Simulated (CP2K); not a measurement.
**C3H7In (SMILES C=[C](C)[InH2]) at GFN2-xTB**

Aim: the energy difference between two shapes of C3H7In at GFN2-xTB, from 2 runs. 

The calculation is run with CP2K 2026.2.

2 further runs of the same task are left out: 2 set aside as unsound or not needed.

**1. The molecule**

C3H7In has 11 atoms, charge 0, and is taken as a singlet. As SMILES, `C=[C](C)[InH2]`. The shape comes from GFN2-xTB, which is rough for such elements, and wasn't checked as a minimum.

Bond lengths: C1–C2 1.321 Å, C2–C3 1.493 Å, C2–In4 2.214 Å, C1–H5 1.085 Å, C1–H6 1.084 Å, C3–H7 1.095 Å, C3–H8 1.091 Å, C3–H9 1.094 Å, In4–H10 1.752 Å, In4–H11 1.757 Å. Some angles: C1–C2–C3 125.1°, C1–C2–In4 118.6°, C3–C2–In4 116.4°, C2–C1–H5 121.0°, C2–C1–H6 122.9°, C2–C3–H7 109.9°, C2–C3–H8 112.0°, C2–C3–H9 109.5°, C2–In4–H10 121.9°, C2–In4–H11 121.5°.

**2. A single-point energy at GFN2-xTB**

Input file mol.inp:

```
&GLOBAL
  PROJECT mol
  RUN_TYPE ENERGY
  PRINT_LEVEL MEDIUM
&END GLOBAL

&FORCE_EVAL
  METHOD Quickstep
  &DFT
    CHARGE 0
    MULTIPLICITY 1
    &QS
      METHOD XTB
      EPS_DEFAULT 1.0E-10
      &XTB
        GFN_TYPE TBLITE
        &TBLITE
          METHOD GFN2
        &END TBLITE
        CHECK_ATOMIC_CHARGES F
      &END XTB
    &END QS
    ! cluster boundary conditions
    &POISSON
      PERIODIC NONE
      POISSON_SOLVER ANALYTIC
    &END POISSON
    &SCF
      SCF_GUESS ATOMIC
      EPS_SCF 1.0E-06
      MAX_SCF 150
      ADDED_MOS 8
      &DIAGONALIZATION
        ALGORITHM STANDARD
      &END DIAGONALIZATION
      &MIXING
        METHOD DIRECT_P_MIXING
        ALPHA 0.4
      &END MIXING
      &SMEAR ON
        METHOD FERMI_DIRAC
        ELECTRONIC_TEMPERATURE [K] 300
      &END SMEAR
    &END SCF
    &PRINT
      &MOMENTS
        PERIODIC F
        REFERENCE COM
        MAX_MOMENT 1
      &END MOMENTS
      &MO ON
        ENERGIES T
        OCCUPATION_NUMBERS T
        NDIGITS 6
        &EACH
          QS_SCF 0
        &END EACH
        ADD_LAST NUMERIC
      &END MO
      &HIRSHFELD OFF
      &END HIRSHFELD
    &END PRINT
  &END DFT
  ! structure
  &SUBSYS
    ! box in angstrom
    &CELL
      ABC [angstrom] 12.9 14.3 14.9
      PERIODIC NONE
    &END CELL
    &COORD
      C      6.542265     8.632635     8.382900
      C      6.367445     7.352195     8.107530
      C      5.770505     6.348405     9.038350
      In     6.969405     6.606175     6.112190
      H      6.989745     9.303985     7.656960
      H      6.259945     9.075115     9.331590
      H      5.016545     5.754745     8.511740
      H      5.312245     6.820335     9.908640
      H      6.548415     5.658885     9.378740
      H      7.883455     7.595125     4.991360
      H      6.529435     4.996015     5.563050
    &END COORD
  &END SUBSYS
&END FORCE_EVAL
```

Started as:

```sh
$ OMP_NUM_THREADS=1 cp2k.psmp -i mol.inp -o mol.out
```

The program printed:

```text
CP2K| version string:                                       CP2K version 2026.2
[...]
 GLOBAL| Method name                                                        CP2K
[...]
 GLOBAL| Run type                                                         ENERGY
[...]
                             - Atoms:                                         11
[...]
                             - Spherical basis functions:                     28
[...]
 Number of electrons:                                                         22
[...]
  *** SCF run converged in    14 steps ***
[...]
  Fermi energy:                                                -0.26779437255252
[...]
 TB_DIPOLE| Moment [Debye]         -0.60751704       0.22292428       1.72859472
 TB_DIPOLE| Derivative [a.u.]       0.00000000       0.00000000       0.00000000
[...]
 ENERGY| Total FORCE_EVAL ( QS ) energy [hartree]            -11.118861808440640
[...]
```

It took 0.28 s on 1 thread of Arm Neoverse V1, shared host.

**3. The distorted shape at the same level**

Input file job.inp:

```
&GLOBAL
 PROJECT job
 RUN_TYPE ENERGY
 PRINT_LEVEL MEDIUM
&END GLOBAL

&FORCE_EVAL
 METHOD Quickstep
 &DFT
  CHARGE 0
  MULTIPLICITY 1
  &QS
   METHOD XTB
   EPS_DEFAULT 1.0E-10
   &XTB
    GFN_TYPE TBLITE
    &TBLITE
     METHOD GFN2
    &END TBLITE
    CHECK_ATOMIC_CHARGES F
   &END XTB
  &END QS
  &POISSON
   PERIODIC NONE
   POISSON_SOLVER ANALYTIC
  &END POISSON
  &SCF
   SCF_GUESS ATOMIC
   EPS_SCF 1.0E-06
   MAX_SCF 150
   ADDED_MOS 8
   &DIAGONALIZATION
    ALGORITHM STANDARD
   &END DIAGONALIZATION
   &MIXING
    METHOD DIRECT_P_MIXING
    ALPHA 0.4
   &END MIXING
   &SMEAR ON
    METHOD FERMI_DIRAC
    ELECTRONIC_TEMPERATURE [K] 300
   &END SMEAR
  &END SCF
  &PRINT
   &MOMENTS
    PERIODIC F
    REFERENCE COM
    MAX_MOMENT 1
   &END MOMENTS
   &MO ON
    ENERGIES T
    OCCUPATION_NUMBERS T
    NDIGITS 6
    &EACH
     QS_SCF 0
    &END EACH
    ADD_LAST NUMERIC
   &END MO
   &HIRSHFELD OFF
   &END HIRSHFELD
  &END PRINT
 &END DFT
 &SUBSYS
  &CELL
   ABC [angstrom] 12.8 14.5 14.9
   PERIODIC NONE
  &END CELL
  &COORD
   C      6.553848     8.872404     8.408237
   C      6.215714     7.508433     8.111298
   C      5.777046     6.587721     9.135722
   In     6.940796     6.882660     6.019042
   H      6.952220     9.499356     7.829660
   H      6.247040     9.296101     9.215374
   H      5.001530     5.906315     8.561772
   H      5.403078     7.084770     9.897122
   H      6.634501     5.887573     9.443864
   H      7.798471     7.910521     5.002878
   H      6.542622     5.000644     5.537816
  &END COORD
 &END SUBSYS
&END FORCE_EVAL
```

Started as:

```sh
$ OMP_NUM_THREADS=1 cp2k.psmp -i job.inp -o job.out
```

The program printed:

```text
CP2K| version string:                                       CP2K version 2026.2
[...]
 GLOBAL| Method name                                                        CP2K
[...]
 GLOBAL| Run type                                                         ENERGY
[...]
                             - Atoms:                                         11
[...]
                             - Spherical basis functions:                     28
[...]
 Number of electrons:                                                         22
[...]
  *** SCF run converged in    15 steps ***
[...]
  Fermi energy:                                                -0.28631906127509
[...]
 TB_DIPOLE| Moment [Debye]         -0.38290719       0.82806807       1.74403394
 TB_DIPOLE| Derivative [a.u.]       0.00000000       0.00000000       0.00000000
[...]
 ENERGY| Total FORCE_EVAL ( QS ) energy [hartree]            -11.051401710062839
[...]
```

Wall time 0.28 s (1 thread of Arm Neoverse V1, shared host).

**4. Summary of results**

At GFN2-xTB:

| quantity | value |
| --- | --- |
| first shape: total energy | -11.11886 Eh |
| first shape: dipole moment (from atomic charges alone) | 1.85 D |
| first shape: HOMO energy | -10.36 eV |
| first shape: LUMO energy | -6.39 eV |
| first shape: HOMO–LUMO gap | 3.97 eV |
| distorted shape: total energy | -11.05140 Eh |
| distorted shape: dipole moment (from atomic charges alone) | 1.97 D |
| distorted shape: HOMO energy | -10.16 eV |
| distorted shape: LUMO energy | -6.90 eV |
| distorted shape: HOMO–LUMO gap | 3.26 eV |
| energy change with the atoms displaced | 1.836 eV |

With the atoms displaced the energy rises by 1.84 eV (42 kcal/mol). The dipole (first shape) comes from point charges on the atoms alone, without atomic dipoles, so it is partial. The dipole (distorted shape) comes from point charges on the atoms alone, without atomic dipoles, so it is partial.
